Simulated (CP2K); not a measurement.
# AlSiH5TeSO (SMILES O[SiH2][Al]([SH])[TeH]): PM6, part 2 of 2

CP2K 2026.2. Earlier steps stand in the parts before.

**3. The distorted shape**

molecule.inp reads:

```
&GLOBAL
  PROJECT molecule
  RUN_TYPE ENERGY
  PRINT_LEVEL MEDIUM
&END GLOBAL
&FORCE_EVAL
  METHOD Quickstep
  &DFT
    CHARGE 0
    MULTIPLICITY 1
    &QS
      METHOD PM6
      EPS_DEFAULT 1.0E-10
      &SE
        &COULOMB
          CUTOFF [angstrom] 50
          RC_RANGE [angstrom] 0
        &END COULOMB
        &EXCHANGE
          CUTOFF [angstrom] 50
          RC_RANGE [angstrom] 0
        &END EXCHANGE
      &END SE
    &END QS
    ! no periodic images
    &POISSON
      PERIODIC NONE
      POISSON_SOLVER ANALYTIC
    &END POISSON
    ! SCF settings
    &SCF
      SCF_GUESS ATOMIC
      EPS_SCF 1.0E-06
      MAX_SCF 100
      ADDED_MOS 2
      &DIAGONALIZATION
        ALGORITHM STANDARD
      &END DIAGONALIZATION
      &MIXING
        METHOD DIRECT_P_MIXING
        ALPHA 0.4
      &END MIXING
    &END SCF
    ! extra output
    &PRINT
      &MOMENTS
        PERIODIC F
        REFERENCE COM
        MAX_MOMENT 1
      &END MOMENTS
      &MO ON
        ENERGIES T
        OCCUPATION_NUMBERS T
        NDIGITS 6
        &EACH
          QS_SCF 0
        &END EACH
        ADD_LAST NUMERIC
      &END MO
      &HIRSHFELD OFF
      &END HIRSHFELD
    &END PRINT
  &END DFT
  ! structure
  &SUBSYS
    ! vacuum box
    &CELL
      ABC [angstrom] 21.1 20.9 18.7
      PERIODIC NONE
    &END CELL
    &COORD
      O      1.933820     0.247225     1.251971
      Si     1.284320    -0.623375    -0.085629
      Al    -0.865680     0.201425    -0.727429
      S     -2.570080    -1.149175    -0.636129
      Te    -1.070700     2.431000    -1.398200
      H      1.997220     1.224525     0.880671
      H      2.241320    -0.501575    -1.216829
      H      1.204520    -2.015275     0.300671
      H     -2.907180    -0.785275     0.744171
      H     -1.346600     2.901100     0.293300
    &END COORD
    &TOPOLOGY
      &CENTER_COORDINATES
      &END CENTER_COORDINATES
    &END TOPOLOGY
  &END SUBSYS
&END FORCE_EVAL
```

The run is started by

```bash
$ OMP_NUM_THREADS=1 cp2k.psmp -i molecule.inp > molecule.out 2>&1
```

Output:

```text
CP2K| version string:                                       CP2K version 2026.2
 CP2K| Input file name                                              molecule.inp

 GLOBAL| Basis set file name                                           BASIS_SET
 GLOBAL| Potential file name                                           POTENTIAL
 GLOBAL| Coordinate file name                                      __STD_INPUT__
 GLOBAL| Method name                                                        CP2K
 GLOBAL| Project name                                                   molecule
 GLOBAL| Run type                                                         ENERGY
 GLOBAL| FFT library                                                       FFTW3
 GLOBAL| Diagonalization library                                       ScaLAPACK
 GLOBAL| Global print level                                               MEDIUM
 GLOBAL| Total number of message passing processes                             1
 GLOBAL| Number of threads for this process                                    1
 GLOBAL| CPU model name                                                  UNKNOWN

 CELL| Volume [angstrom^3]:                                          8246.513000
 CELL| Vector a [angstrom]:      21.100     0.000     0.000   |a| =    21.100000
 CELL| Vector b [angstrom]:       0.000    20.900     0.000   |b| =    20.900000
 CELL| Vector c [angstrom]:       0.000     0.000    18.700   |c| =    18.700000
 CELL| Angle (b,c), alpha [degree]:                                    90.000000
 CELL| Angle (a,c), beta  [degree]:                                    90.000000
 CELL| Angle (a,b), gamma [degree]:                                    90.000000
 CELL| Numerically orthorhombic:                                             YES
 CELL| Periodicity                                                          NONE

 GENERATE|  Preliminary Number of Bonds generated:                             0
 GENERATE|  Achieved consistency in connectivity generation.

                                   2008 - 2015

 SEMIEMPIRICAL|                             Coulomb Integral cutoff/taper values
 SEMIEMPIRICAL| Cutoff [a.u.]                                             94.486
 SEMIEMPIRICAL| Taper  [a.u.]                                             94.486
 SEMIEMPIRICAL| Range  [a.u.]                                              0.000

 SEMIEMPIRICAL|                            Exchange Integral cutoff/taper values
 SEMIEMPIRICAL| Cutoff [a.u.]                                             94.486
 SEMIEMPIRICAL| Taper  [a.u.]                                             94.486
 SEMIEMPIRICAL| Range  [a.u.]                                              0.000

 ATOMIC KIND INFORMATION

  1. Atomic kind: O                                     Number of atoms:       1

     Orbital Basis Set                                             Oxygen_STO-6G

       Number of orbital shell sets:                                           2
       Number of orbital shells:                                               2
       Number of primitive Cartesian functions:                               12
       Number of Cartesian basis functions:                                    4
       Number of spherical basis functions:                                    4
       Norm type:                                                              2

     AE Potential information for                                         Oxygen
       Gaussian exponent of the core charge distribution:               3.753049
       Electronic configuration (s p d ...):                       2   4   0   0

  2. Atomic kind: Si                                    Number of atoms:       1

     Orbital Basis Set                                            Silicon_STO-6G

       Number of orbital shell sets:                                           3
       Number of orbital shells:                                               3
       Number of primitive Cartesian functions:                               18
       Number of Cartesian basis functions:                                   10
       Number of spherical basis functions:                                    9
       Norm type:                                                              2

     AE Potential information for                                        Silicon
       Gaussian exponent of the core charge distribution:               1.623245
       Electronic configuration (s p d ...):                       2   2   0   0

  3. Atomic kind: Al                                    Number of atoms:       1

     Orbital Basis Set                                          Aluminium_STO-6G

       Number of orbital shell sets:                                           3
       Number of orbital shells:                                               3
       Number of primitive Cartesian functions:                               18
       Number of Cartesian basis functions:                                   10
       Number of spherical basis functions:                                    9
       Norm type:                                                              2

     AE Potential information for                                      Aluminium
       Gaussian exponent of the core charge distribution:               1.436369
       Electronic configuration (s p d ...):                       2   1   0   0

  4. Atomic kind: S                                     Number of atoms:       1

     Orbital Basis Set                                             Sulfur_STO-6G

       Number of orbital shell sets:                                           3
       Number of orbital shells:                                               3
       Number of primitive Cartesian functions:                               18
       Number of Cartesian basis functions:                                   10
       Number of spherical basis functions:                                    9
       Norm type:                                                              2

     AE Potential information for                                         Sulfur
       Gaussian exponent of the core charge distribution:               1.922338
       Electronic configuration (s p d ...):                       2   4   0   0

  5. Atomic kind: Te                                    Number of atoms:       1

     Orbital Basis Set                                          Tellurium_STO-6G

       Number of orbital shell sets:                                           2
       Number of orbital shells:                                               2
       Number of primitive Cartesian functions:                               12
       Number of Cartesian basis functions:                                    4
       Number of spherical basis functions:                                    4
       Norm type:                                                              2

     AE Potential information for                                      Tellurium
       Gaussian exponent of the core charge distribution:               1.081315
       Electronic configuration (s p d ...):                       2   4   0   0

  6. Atomic kind: H                                     Number of atoms:       5

     Orbital Basis Set                                           Hydrogen_STO-6G

       Number of orbital shell sets:                                           1
       Number of orbital shells:                                               1
       Number of primitive Cartesian functions:                                6
       Number of Cartesian basis functions:                                    1
       Number of spherical basis functions:                                    1
       Norm type:                                                              2

     AE Potential information for                                       Hydrogen
       Gaussian exponent of the core charge distribution:              12.500000
       Electronic configuration (s p d ...):                       1   0   0   0

 MOLECULE KIND INFORMATION

 All atoms are their own molecule, skipping detailed information

 TOTAL NUMBERS AND MAXIMUM NUMBERS

  Total number of            - Atomic kinds:                                   6
                             - Atoms:                                         10
                             - Shell sets:                                    18
                             - Shells:                                        18
                             - Primitive Cartesian functions:                108
                             - Cartesian basis functions:                     43
                             - Spherical basis functions:                     40

  Maximum angular momentum of the orbital basis functions:                     2

 MODULE QUICKSTEP: ATOMIC COORDINATES IN ANGSTROM

   Atom Kind Element         X             Y             Z       Z(eff)     Mass
      1    1 O     8     12.816750     10.254312     10.675085   6.0000  15.9994
      2    2 Si   14     12.167250      9.383712      9.337485   4.0000  28.0855
      3    3 Al   13     10.017250     10.208512      8.695685   3.0000  26.9815
      4    4 S    16      8.312850      8.857912      8.786986   6.0000  32.0650
      5    5 Te   52      9.812230     12.438087      8.024914   6.0000 127.6000
      6    6 H     1     12.880150     11.231612     10.303786   1.0000   1.0079
      7    6 H     1     13.124250      9.505512      8.206285   1.0000   1.0079
      8    6 H     1     12.087450      7.991812      9.723785   1.0000   1.0079
      9    6 H     1      7.975750      9.221812     10.167286   1.0000   1.0079
     10    6 H     1      9.536330     12.908187      9.716415   1.0000   1.0079

 SCF PARAMETERS         Density guess:                                    ATOMIC
                        --------------------------------------------------------
                        max_scf:                                             100
                        max_scf_history:                                       0
                        max_diis:                                              4
                        --------------------------------------------------------
                        eps_scf:                                        1.00E-06
                        eps_scf_history:                                0.00E+00
                        eps_diis:                                       1.00E-01
                        eps_eigval:                                     1.00E-05
                        --------------------------------------------------------
                        level_shift [a.u.]:                             0.000000
                        added MOs                                         2    0
                        --------------------------------------------------------
                        Mixing method:                           DIRECT_P_MIXING
                        --------------------------------------------------------
                        No outer SCF

 PW_GRID| Information for grid number                                          1
 PW_GRID| Cutoff [a.u.]                                                      1.0
 PW_GRID| spherical cutoff:                                                   NO
 PW_GRID|   Bounds   1             -9       8                Points:          18
 PW_GRID|   Bounds   2             -9       8                Points:          18
 PW_GRID|   Bounds   3             -7       7                Points:          15
 PW_GRID| Volume element (a.u.^3)   11.45         Volume (a.u.^3)     55650.2289
 PW_GRID| Grid span                                                    FULLSPACE

 POISSON| Solver                                                        ANALYTIC
 POISSON| Periodicity                                                       NONE

 Extrapolation method: initial_guess

 Number of electrons:                                                         30
 Number of occupied orbitals:                                                 15
 Number of molecular orbitals:                                                17

 Number of orbital functions:                                                 40
 Number of independent orbital functions:                                     40

 SCF WAVEFUNCTION OPTIMIZATION

  Step     Update method      Time    Convergence         Total energy    Change
  ------------------------------------------------------------------------------
     1 P_Mix/Diag. 0.40E+00    0.0     0.84507813       -28.7200322380 -2.87E+01
     2 P_Mix/Diag. 0.40E+00    0.0     0.52245870       -31.0652928035 -2.35E+00
     3 P_Mix/Diag. 0.40E+00    0.0     0.34004144       -32.6666541022 -1.60E+00
     4 P_Mix/Diag. 0.40E+00    0.0     0.22221142       -33.7102508398 -1.04E+00
     5 P_Mix/Diag. 0.40E+00    0.0     0.14346052       -34.3711928072 -6.61E-01
     6 P_Mix/Diag. 0.40E+00    0.0     0.09216125       -34.7825431825 -4.11E-01
     7 DIIS/Diag.  0.80E-02    0.0     0.08883022       -35.0358305140 -2.53E-01
     8 DIIS/Diag.  0.15E-02    0.0     0.00202088       -35.4314217533 -3.96E-01
     9 DIIS/Diag.  0.18E-02    0.0     0.00594176       -35.4314079180  1.38E-05
    10 DIIS/Diag.  0.82E-03    0.0     0.00566392       -35.4314762791 -6.84E-05
    11 DIIS/Diag.  0.35E-03    0.0     0.00085022       -35.4315029995 -2.67E-05
    12 DIIS/Diag.  0.30E-03    0.0     0.00122660       -35.4315050720 -2.07E-06
    13 DIIS/Diag.  0.20E-03    0.0     0.00079477       -35.4315061051 -1.03E-06
    14 DIIS/Diag.  0.12E-03    0.0     0.00119586       -35.4315064396 -3.35E-07
    15 DIIS/Diag.  0.15E-04    0.0     0.00011795       -35.4315066561 -2.17E-07
    16 DIIS/Diag.  0.71E-05    0.0     0.00002002       -35.4315066606 -4.49E-09
    17 DIIS/Diag.  0.46E-05    0.0     0.00002082       -35.4315066612 -5.54E-10
    18 DIIS/Diag.  0.21E-05    0.0     0.00000836       -35.4315066614 -2.58E-10
    19 DIIS/Diag.  0.11E-05    0.0     0.00000452       -35.4315066615 -4.08E-11
    20 DIIS/Diag.  0.82E-06    0.0     0.00000189       -35.4315066615 -1.27E-11
    21 DIIS/Diag.  0.72E-06    0.0     0.00000093       -35.4315066615 -4.25E-12

  *** SCF run converged in    21 steps ***

  Core-core repulsion energy [eV]:                           1512.52594523720404
  Core Hamiltonian energy [eV]:                             -1516.48778842209185
  Two-electron integral energy [eV]:                        -1920.35697039435013
  Electronic energy [eV]:                                   -2476.66627361926703

  Total energy [eV]:                                         -964.14032838206276

  Atomic reference energy [eV]:                               959.16949467025597
  Heat of formation [kcal/mol]:                              -114.63015765766470

 MO| EIGENVALUES AND OCCUPATION NUMBERS
 MO|
 MO|  Index      Eigenvalue [a.u.]        Eigenvalue [eV]             Occupation
 MO|      1              -2.638437             -71.795532               2.000000
 MO|      2              -1.088030             -29.606803               2.000000
 MO|      3              -1.077004             -29.306773               2.000000
 MO|      4              -0.697548             -18.981241               2.000000
 MO|      5              -0.640337             -17.424459               2.000000
 MO|      6              -0.574123             -15.622693               2.000000
 MO|      7              -0.496494             -13.510299               2.000000
 MO|      8              -0.489705             -13.325552               2.000000
 MO|      9              -0.483263             -13.150250               2.000000
 MO|     10              -0.475640             -12.942817               2.000000
 MO|     11              -0.428811             -11.668541               2.000000
 MO|     12              -0.402831             -10.961602               2.000000
 MO|     13              -0.387127             -10.534267               2.000000
 MO|     14              -0.328801              -8.947135               2.000000
 MO|     15              -0.317779              -8.647211               2.000000
 MO|     16              -0.053058              -1.443787               0.000000
 MO|     17              -0.009534              -0.259427               0.000000
 MO| Sum:                                                              30.000000
 MO| E(Fermi):           -0.317779 a.u.         -8.647211 eV
 MO| Band gap:            0.264721 a.u.          7.203424 eV

 POPULATION ANALYSIS

  # Atom   Element   Kind        Atomic population                    Net charge
       1      O         1                 6.630035                     -0.630035
       2      Si        2                 3.886146                      0.113854
       3      Al        3                 2.412471                      0.587529
       4      S         4                 6.575493                     -0.575493
       5      Te        5                 6.271882                     -0.271882
       6      H         6                 0.643088                      0.356912
       7      H         6                 0.994933                      0.005067
       8      H         6                 0.984967                      0.015033
       9      H         6                 0.763165                      0.236835
      10      H         6                 0.837821                      0.162179
 # Total charge                          30.000000                      0.000000

 SE_DIPOLE| Dipole type                                             non-periodic
 SE_DIPOLE| Moment [a.u.]          -0.07318985      -0.97942796      -0.58847267
 SE_DIPOLE| Moment [Debye]         -0.18603004      -2.48945733      -1.49574819
 SE_DIPOLE| Derivative [a.u.]       0.00000000       0.00000000       0.00000000

 ENERGY| Total FORCE_EVAL ( QS ) energy [hartree]            -35.431506661494666

 MEMORY| Estimated peak process memory [MiB]                                 139

 -------------------------------------------------------------------------------
 ----                             MULTIGRID INFO                            ----
 -------------------------------------------------------------------------------
 total grid count     :          7140              cutoff [a.u.]            1.00

 -------------------------------------------------------------------------------
 -                                                                             -
 -                                T I M I N G                                  -
 -                                                                             -
 -------------------------------------------------------------------------------
 SUBROUTINE                       CALLS  ASD         SELF TIME        TOTAL TIME
                                MAXIMUM       AVERAGE  MAXIMUM  AVERAGE  MAXIMUM
 CP2K                                 1  1.0    0.003    0.003    0.056    0.056
 qs_energies                          1  2.0    0.000    0.000    0.046    0.046
 scf_env_do_scf                       1  3.0    0.000    0.000    0.044    0.044
 scf_env_do_scf_inner_loop           21  4.0    0.001    0.001    0.044    0.044
 qs_scf_new_mos                      21  5.0    0.000    0.000    0.028    0.028
 calculate_dm_sparse                 21  6.0    0.000    0.000    0.015    0.015
 cp_dbcsr_plus_fm_fm_t               21  7.0    0.000    0.000    0.015    0.015
 qs_ks_update_qs_env                 21  5.0    0.000    0.000    0.012    0.012
 dbcsr_multiply_generic              21  8.0    0.001    0.001    0.011    0.011
 rebuild_ks_matrix                   21  6.0    0.000    0.000    0.011    0.011
 build_se_fock_matrix                21  7.0    0.000    0.000    0.011    0.011
 build_fock_matrix_coulomb           21  8.0    0.003    0.003    0.007    0.007
 eigensolver_simple                  21  6.0    0.001    0.001    0.006    0.006
 make_m2s                            42  9.0    0.000    0.000    0.005    0.005
 qs_init_subsys                       1  2.0    0.001    0.001    0.005    0.005
 -------------------------------------------------------------------------------

 -------------------------------------------------------------------------------
```

It took 0.3 s on 1 thread of Arm Neoverse V1, shared host.

**4. What came out**

What follows sums up all 2 parts.

At PM6:

| quantity | value |
| --- | --- |
| first shape: total energy | -35.44739 Eh |
| first shape: dipole moment | 2.23 D |
| first shape: HOMO energy | -8.53 eV |
| first shape: LUMO energy | -1.49 eV |
| first shape: HOMO–LUMO gap | 7.04 eV |
| first shape: heat of formation | -124.6 kcal/mol |
| distorted shape: total energy | -35.43151 Eh |
| distorted shape: dipole moment | 2.91 D |
| distorted shape: HOMO energy | -8.65 eV |
| distorted shape: LUMO energy | -1.44 eV |
| distorted shape: HOMO–LUMO gap | 7.20 eV |
| distorted shape: heat of formation | -114.6 kcal/mol |
| energy change with the Al3–Te5 bond shortened from 2.597 to 2.337 Å | 0.432 eV |

With the Al3–Te5 bond shortened from 2.597 to 2.337 Å the energy rises by 0.43 eV (41.7 kJ/mol). The first shape isn't relaxed at this level, so the change isn't measured from a minimum.
